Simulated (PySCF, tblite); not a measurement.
# C₂BF₂N: diradical character, part 4 of 4

tblite 0.8.0 and PySCF 2.14.0. Atoms count from 0.

### Step 20. Diradical character: BHandHLYP/3-21G, other SCF options, geometry of multiplicity 1

What the job is given:

```
{"job": {"kind": "bs", "xc": "BHandHLYP", "basis": "3-21G", "rks": true, "grid": 1, "x2c": false, "scf": {"guess": "atom", "max_cycle": 57}}, "charge": 0, "high_spin_multiplicity": 3}
C     -0.340627    -0.041613     0.066843
C     -1.610130    -0.262146    -0.167874
N     -2.772191    -0.464093    -0.382378
B      1.140009     0.191465     0.328436
F      2.031361    -0.682238    -0.081533
F      1.557724     1.262507     0.966357
```

Level: BHandHLYP/3-21G high-spin, broken-symmetry and restricted single points, gas phase.

Log:

```text
high-spin state, multiplicity 3
final grid: 31264 points
cycle   1  E = -353.3229649671  dE =  1.213e+00  |g| = 4.617e-01  |ddm| = 2.433e+00
cycle   2  E = -353.2810227244  dE =  4.194e-02  |g| = 5.842e-01  |ddm| = 9.976e-01
cycle   3  E = -353.4165108744  dE = -1.355e-01  |g| = 1.225e-01  |ddm| = 6.939e-01
cycle   4  E = -353.4244477670  dE = -7.937e-03  |g| = 5.393e-02  |ddm| = 1.459e-01
cycle   5  E = -353.4269023410  dE = -2.455e-03  |g| = 1.867e-02  |ddm| = 8.293e-02
cycle   6  E = -353.4275244794  dE = -6.221e-04  |g| = 8.323e-03  |ddm| = 4.230e-02
cycle   7  E = -353.4277129584  dE = -1.885e-04  |g| = 3.714e-03  |ddm| = 2.929e-02
cycle   8  E = -353.4277353741  dE = -2.242e-05  |g| = 1.534e-03  |ddm| = 8.352e-03
cycle   9  E = -353.4277438347  dE = -8.461e-06  |g| = 4.911e-04  |ddm| = 6.451e-03
cycle  10  E = -353.4277447097  dE = -8.750e-07  |g| = 8.288e-05  |ddm| = 2.604e-03
cycle  11  E = -353.4277447202  dE = -1.046e-08  |g| = 2.426e-05  |ddm| = 2.507e-04
cycle  12  E = -353.4277447210  dE = -8.224e-10  |g| = 1.088e-05  |ddm| = 6.522e-05
converged SCF energy = -353.4277447210

broken-symmetry state, M_S = 0, start: spins of the second site flipped
final grid: 31264 points
cycle   1  E = -353.4065758903  dE = -8.023e-03  |g| = 2.693e-02  |ddm| = 1.070e-01
cycle   2  E = -353.4080059616  dE = -1.430e-03  |g| = 1.640e-02  |ddm| = 4.835e-02
cycle   3  E = -353.4082492624  dE = -2.433e-04  |g| = 1.710e-02  |ddm| = 3.197e-02
cycle   4  E = -353.4084935574  dE = -2.443e-04  |g| = 4.104e-03  |ddm| = 2.461e-02
cycle   5  E = -353.4085135648  dE = -2.001e-05  |g| = 1.414e-03  |ddm| = 7.047e-03
cycle   6  E = -353.4085188203  dE = -5.256e-06  |g| = 8.255e-04  |ddm| = 3.808e-03
cycle   7  E = -353.4085206521  dE = -1.832e-06  |g| = 2.260e-04  |ddm| = 2.880e-03
cycle   8  E = -353.4085208309  dE = -1.788e-07  |g| = 1.088e-04  |ddm| = 9.740e-04
cycle   9  E = -353.4085208609  dE = -3.003e-08  |g| = 7.683e-05  |ddm| = 2.170e-04
cycle  10  E = -353.4085209033  dE = -4.235e-08  |g| = 7.439e-05  |ddm| = 3.029e-04
cycle  11  E = -353.4085209555  dE = -5.224e-08  |g| = 7.467e-05  |ddm| = 3.747e-04
cycle  12  E = -353.4085209446  dE =  1.094e-08  |g| = 7.463e-05  |ddm| = 7.844e-05
cycle  13  E = -353.4085209127  dE =  3.188e-08  |g| = 7.382e-05  |ddm| = 2.310e-04
cycle  14  E = -353.4085206043  dE =  3.083e-07  |g| = 6.621e-05  |ddm| = 2.390e-03
cycle  15  E = -353.4085199586  dE =  6.457e-07  |g| = 4.842e-05  |ddm| = 6.732e-03
cycle  16  E = -353.4085196628  dE =  2.958e-07  |g| = 2.651e-05  |ddm| = 5.824e-03
cycle  17  E = -353.4085196045  dE =  5.834e-08  |g| = 1.055e-05  |ddm| = 3.137e-03
cycle  18  E = -353.4085196008  dE =  3.667e-09  |g| = 6.392e-06  |ddm| = 7.869e-04
converged SCF energy = -353.4085196008

<S^2> high spin = 2.1189, broken symmetry = 1.0555
E(HS) - E(BS) = -4219.43 cm-1
J_noodleman = 4219.43 cm-1
J_unprojected = 2109.71 cm-1
J_yamaguchi = 3967.72 cm-1

restricted closed-shell singlet
final grid: 31264 points
cycle   1  E = -353.3049409378  dE =  1.231e+00  |g| = 6.358e-01  |ddm| = 3.438e+00
cycle   2  E = -353.2466224874  dE =  5.832e-02  |g| = 8.276e-01  |ddm| = 1.367e+00
cycle   3  E = -353.3816283436  dE = -1.350e-01  |g| = 1.923e-01  |ddm| = 9.846e-01
cycle   4  E = -353.3902348517  dE = -8.607e-03  |g| = 5.580e-02  |ddm| = 2.016e-01
cycle   5  E = -353.3909318523  dE = -6.970e-04  |g| = 1.261e-02  |ddm| = 7.352e-02
cycle   6  E = -353.3909779514  dE = -4.610e-05  |g| = 2.840e-03  |ddm| = 1.485e-02
cycle   7  E = -353.3909814836  dE = -3.532e-06  |g| = 1.180e-03  |ddm| = 4.774e-03
cycle   8  E = -353.3909820995  dE = -6.160e-07  |g| = 2.382e-04  |ddm| = 1.710e-03
cycle   9  E = -353.3909821654  dE = -6.588e-08  |g| = 8.582e-05  |ddm| = 6.138e-04
cycle  10  E = -353.3909821747  dE = -9.293e-09  |g| = 2.521e-05  |ddm| = 2.533e-04
converged SCF energy = -353.3909821747
```

Run time: 3.4 s. Hardware: 1 thread of Arm Neoverse V1, shared host; peak memory 0.34 GiB.

J and the spin gap of this run are not to be taken as properties: the basis is very small.

In short:

```tsv
quantity	value
closed shell less high spin (no spin gap: the broken-symmetry state lies far lower)	23.1 kcal/mol
```

### Step 21. Diradical character: HF/STO-3G, geometry of multiplicity 1

What the job is given:

```
{"job": {"kind": "bs", "xc": "HF", "basis": "STO-3G", "rks": true, "grid": 1, "x2c": false}, "charge": 0, "high_spin_multiplicity": 3}
C     -0.340627    -0.041613     0.066843
C     -1.610130    -0.262146    -0.167874
N     -2.772191    -0.464093    -0.382378
B      1.140009     0.191465     0.328436
F      2.031361    -0.682238    -0.081533
F      1.557724     1.262507     0.966357
```

Level: HF/STO-3G high-spin, broken-symmetry and restricted single points, gas phase.

Log:

```text
high-spin state, multiplicity 3
final grid: 31264 points
cycle   1  E = -348.7980148187  dE =  1.154e+00  |g| = 5.263e-01  |ddm| = 2.702e+00
cycle   2  E = -348.9373727766  dE = -1.394e-01  |g| = 3.689e-01  |ddm| = 9.863e-01
cycle   3  E = -349.0230053128  dE = -8.563e-02  |g| = 1.048e-01  |ddm| = 4.715e-01
cycle   4  E = -349.0396638630  dE = -1.666e-02  |g| = 6.351e-02  |ddm| = 1.844e-01
cycle   5  E = -349.0498776444  dE = -1.021e-02  |g| = 3.423e-02  |ddm| = 1.863e-01
cycle   6  E = -349.0537182866  dE = -3.841e-03  |g| = 1.399e-02  |ddm| = 1.410e-01
cycle   7  E = -349.0543176196  dE = -5.993e-04  |g| = 5.858e-03  |ddm| = 5.283e-02
cycle   8  E = -349.0544261955  dE = -1.086e-04  |g| = 1.532e-03  |ddm| = 2.550e-02
cycle   9  E = -349.0544330466  dE = -6.851e-06  |g| = 3.998e-04  |ddm| = 9.517e-03
cycle  10  E = -349.0544334275  dE = -3.809e-07  |g| = 9.389e-05  |ddm| = 2.148e-03
cycle  11  E = -349.0544334473  dE = -1.983e-08  |g| = 3.794e-05  |ddm| = 5.097e-04
cycle  12  E = -349.0544334511  dE = -3.752e-09  |g| = 1.209e-05  |ddm| = 2.069e-04
converged SCF energy = -349.0544334511

broken-symmetry state, M_S = 0, start: spins of the second site flipped
final grid: 31264 points
cycle   1  E = -348.9865146007  dE = -2.428e-02  |g| = 6.882e-02  |ddm| = 2.022e-01
cycle   2  E = -348.9949377673  dE = -8.423e-03  |g| = 4.155e-02  |ddm| = 1.190e-01
cycle   3  E = -348.9994267942  dE = -4.489e-03  |g| = 1.875e-02  |ddm| = 1.362e-01
cycle   4  E = -348.9999882151  dE = -5.614e-04  |g| = 7.505e-03  |ddm| = 4.307e-02
cycle   5  E = -349.0002105405  dE = -2.223e-04  |g| = 3.608e-03  |ddm| = 3.115e-02
cycle   6  E = -349.0002702730  dE = -5.973e-05  |g| = 7.569e-04  |ddm| = 2.418e-02
cycle   7  E = -349.0002714699  dE = -1.197e-06  |g| = 3.026e-04  |ddm| = 2.452e-03
cycle   8  E = -349.0002717083  dE = -2.383e-07  |g| = 1.804e-04  |ddm| = 8.743e-04
cycle   9  E = -349.0002718347  dE = -1.264e-07  |g| = 1.169e-04  |ddm| = 6.929e-04
cycle  10  E = -349.0002719110  dE = -7.637e-08  |g| = 7.143e-05  |ddm| = 6.267e-04
cycle  11  E = -349.0002719482  dE = -3.712e-08  |g| = 5.190e-05  |ddm| = 4.981e-04
cycle  12  E = -349.0002719652  dE = -1.707e-08  |g| = 4.874e-05  |ddm| = 2.666e-04
cycle  13  E = -349.0002719756  dE = -1.032e-08  |g| = 4.825e-05  |ddm| = 1.605e-04
cycle  14  E = -349.0002719839  dE = -8.340e-09  |g| = 4.828e-05  |ddm| = 1.286e-04
converged SCF energy = -349.0002719839

<S^2> high spin = 2.4564, broken symmetry = 1.2086
E(HS) - E(BS) = -11887.07 cm-1
J_noodleman = 11887.07 cm-1
J_unprojected = 5943.53 cm-1
J_yamaguchi = 9526.46 cm-1

restricted closed-shell singlet
final grid: 31264 points
cycle   1  E = -348.9533442154  dE = -1.504e-02  |g| = 6.520e-02  |ddm| = 2.464e-01
cycle   2  E = -348.9567386551  dE = -3.394e-03  |g| = 3.256e-02  |ddm| = 1.217e-01
cycle   3  E = -348.9575936661  dE = -8.550e-04  |g| = 2.176e-02  |ddm| = 7.509e-02
cycle   4  E = -348.9578268124  dE = -2.331e-04  |g| = 1.736e-03  |ddm| = 4.285e-02
cycle   5  E = -348.9578294598  dE = -2.647e-06  |g| = 1.008e-03  |ddm| = 3.345e-03
cycle   6  E = -348.9578309922  dE = -1.532e-06  |g| = 4.845e-04  |ddm| = 3.425e-03
cycle   7  E = -348.9578314988  dE = -5.066e-07  |g| = 1.338e-04  |ddm| = 2.670e-03
cycle   8  E = -348.9578315343  dE = -3.549e-08  |g| = 3.434e-05  |ddm| = 7.135e-04
cycle   9  E = -348.9578315363  dE = -1.999e-09  |g| = 5.390e-06  |ddm| = 1.998e-04
converged SCF energy = -348.9578315363
```

It took 0.5 s on 1 thread of Arm Neoverse V1, shared host; peak memory 0.34 GiB.

The high-spin determinant is itself spin-contaminated (⟨S²⟩ 2.46 against 2.00), which the projection doesn't allow for.

J and the spin gap of this run are not to be taken as properties: the basis is very small.

Key values:

```tsv
quantity	value
closed shell less high spin (no spin gap: the broken-symmetry state lies far lower)	60.6 kcal/mol
```

### Step 22. Diradical character: CASSCF and SC-NEVPT2/def2-SVP (2,2), geometry of multiplicity 1

What the job is given:

```
{"job": {"kind": "cas", "basis": "def2-SVP", "active": "empty", "max": 8, "thr": 0.006, "orbitals": "low", "max_cycle": 15}, "charge": 0, "high_spin_multiplicity": 3}
C     -0.340627    -0.041613     0.066843
C     -1.610130    -0.262146    -0.167874
N     -2.772191    -0.464093    -0.382378
B      1.140009     0.191465     0.328436
F      2.031361    -0.682238    -0.081533
F      1.557724     1.262507     0.966357
```

Level: CASSCF and SC-NEVPT2/def2-SVP spin states, gas phase.

Log:

```text
start orbitals: natural orbitals of the high-spin HF determinant (converged)
active space: 2 electrons in 2 orbitals, 20 closed; orbitals optimised for multiplicities 1
macro   0  E = -352.7411423758  dE =  0.000e+00  |g| = 1.102e+00
macro   1  E = -352.8764427693  dE = -1.353e-01  |g| = 8.033e-01
macro   2  E = -353.0460309916  dE = -1.696e-01  |g| = 9.347e-01
macro   3  E = -353.2669211067  dE = -2.209e-01  |g| = 7.468e-01
macro   4  E = -353.4185494824  dE = -1.516e-01  |g| = 4.360e-01
macro   5  E = -353.4532498709  dE = -3.470e-02  |g| = 1.956e-01
macro   6  E = -353.4609728924  dE = -7.723e-03  |g| = 9.869e-02
macro   7  E = -353.4621342935  dE = -1.161e-03  |g| = 4.751e-02
macro   8  E = -353.4624679755  dE = -3.337e-04  |g| = 2.353e-02
macro   9  E = -353.4625532582  dE = -8.528e-05  |g| = 1.280e-02
macro  10  E = -353.4625876499  dE = -3.439e-05  |g| = 5.976e-03
macro  11  E = -353.4625913139  dE = -3.664e-06  |g| = 1.759e-03
macro  12  E = -353.4625927927  dE = -1.479e-06  |g| = 1.481e-03
macro  13  E = -353.4625958931  dE = -3.100e-06  |g| = 3.927e-03
macro  14  E = -353.4626049969  dE = -9.104e-06  |g| = 1.020e-02
macro  15  E = -353.4625964694  step rejected
macro  16  E = -353.4626260314  dE = -2.103e-05  |g| = 2.260e-02
CASSCF not converged, mean energy = -353.4626260314
2S+1 = 3  root 0  E(CAS) = -353.08174457  E(NEVPT2) = -353.96239388  occupations 1.000 1.000
2S+1 = 1  root 0  E(CAS) = -353.46262603  E(NEVPT2) = -354.27322178  occupations 2.000 0.000
2S+1 = 1  root 1  E(CAS) = -353.05881133  E(NEVPT2) = -353.95254764  occupations 1.000 1.000
2S+1 = 1  root 2  E(CAS) = -352.51416956  E(NEVPT2) = -353.52261922  occupations 2.000 0.000
```

It took 1.8 s on 1 thread of Arm Neoverse V1, shared host; peak memory 0.34 GiB.

**Diagnosis.** The input is at fault (active space started from empty orbitals), so numbers printed on the way are no properties; the log names what stopped the run.

### Step 23. The levels compared

J for H = −2J S1·S2; the gap is low spin less high spin (projected; unprojected where the broken-symmetry state collapsed; or NEVPT2):

```tsv
step	level	geometry	J (cm⁻¹)	gap (kcal/mol)	time
5	CASSCF and SC-NEVPT2/def2-SVP (2,2)	geometry of multiplicity 3	–	16.5	2.1 s
6	CASSCF and SC-NEVPT2/def2-SVP (6,6)	geometry of multiplicity 3	3183	18.2	1.7 s
8	HF/def2-SVP	geometry of multiplicity 3	6840	46.4	1.2 s
9	BP86/def2-SVP	geometry of multiplicity 3	2509	14.5	15 s
10	BHandHLYP/def2-SVP	geometry of multiplicity 3	3474	21.0	4.9 s
14	CASSCF and SC-NEVPT2/def2-SVP (2,2)	geometry of multiplicity 1	–	16.4	2 s
15	CASSCF and SC-NEVPT2/def2-SVP (6,6)	geometry of multiplicity 1	3165	18.1	1.7 s
17	HF/def2-SVP	geometry of multiplicity 1	6818	46.2	1.4 s
18	BP86/def2-SVP	geometry of multiplicity 1	2505	14.5	15 s
19	BHandHLYP/def2-SVP	geometry of multiplicity 1	3466	21.0	4.5 s
```

CASSCF times leave out a start SCF that an earlier step had already made.

### Step 24. What came out

The summary covers parts 1 to 4.

| quantity | value |
| --- | --- |
| low less high spin (NEVPT2) (step 5, CASSCF and SC-NEVPT2/def2-SVP (2,2), geometry of multiplicity 3) | 16.5 kcal/mol |
| diradical index y0 (step 5, CASSCF and SC-NEVPT2/def2-SVP (2,2), geometry of multiplicity 3) | 0.15 |
| zero-field D (step 5, CASSCF and SC-NEVPT2/def2-SVP (2,2), geometry of multiplicity 3) | 0.615 cm⁻¹ |
| J (geometry of multiplicity 3) | 2509 (BP86/def2-SVP) to 6840 cm⁻¹ (HF/def2-SVP) |
| J (geometry of multiplicity 1) | 2505 (BP86/def2-SVP) to 6818 cm⁻¹ (HF/def2-SVP) |
| relaxed multiplicity 1 less 3 (PBE0-D3(BJ)/def2-SVP, unprojected, ⟨S²⟩ 1.03 and 2.07) | 9.5 kcal/mol |
| runs | 2 failed, 0 ended on unsound input |

**Reading.** Step 7 is set aside for J and the spin gap: the orbitals were optimised for multiplicity 1 alone, so the other state lies too high. In steps 8, 12, 17, 21 the high-spin state is spin-contaminated, so J is rough. Step 11 is set aside for J and the spin gap: the basis is very small. The spin gap (geometry of multiplicity 3) runs from 14.5 to 46.4 kcal/mol over the levels; with a spread this wide they need not describe the same pair of states. The levels (geometry of multiplicity 3) with a meaningful J put the high-spin state lower (ferromagnetic coupling), from 2509 to 6840 cm⁻¹. The spin gap (geometry of multiplicity 1) runs from 14.5 to 46.2 kcal/mol over the levels; with a spread this wide they need not describe the same pair of states. The levels (geometry of multiplicity 1) with a meaningful J put the high-spin state lower (ferromagnetic coupling), from 2505 to 6818 cm⁻¹. In steps 5, 14 y0 is under 0.15: in the low-spin state the magnetic electrons pair up in one orbital, so J is a formal number and only the gap is given.
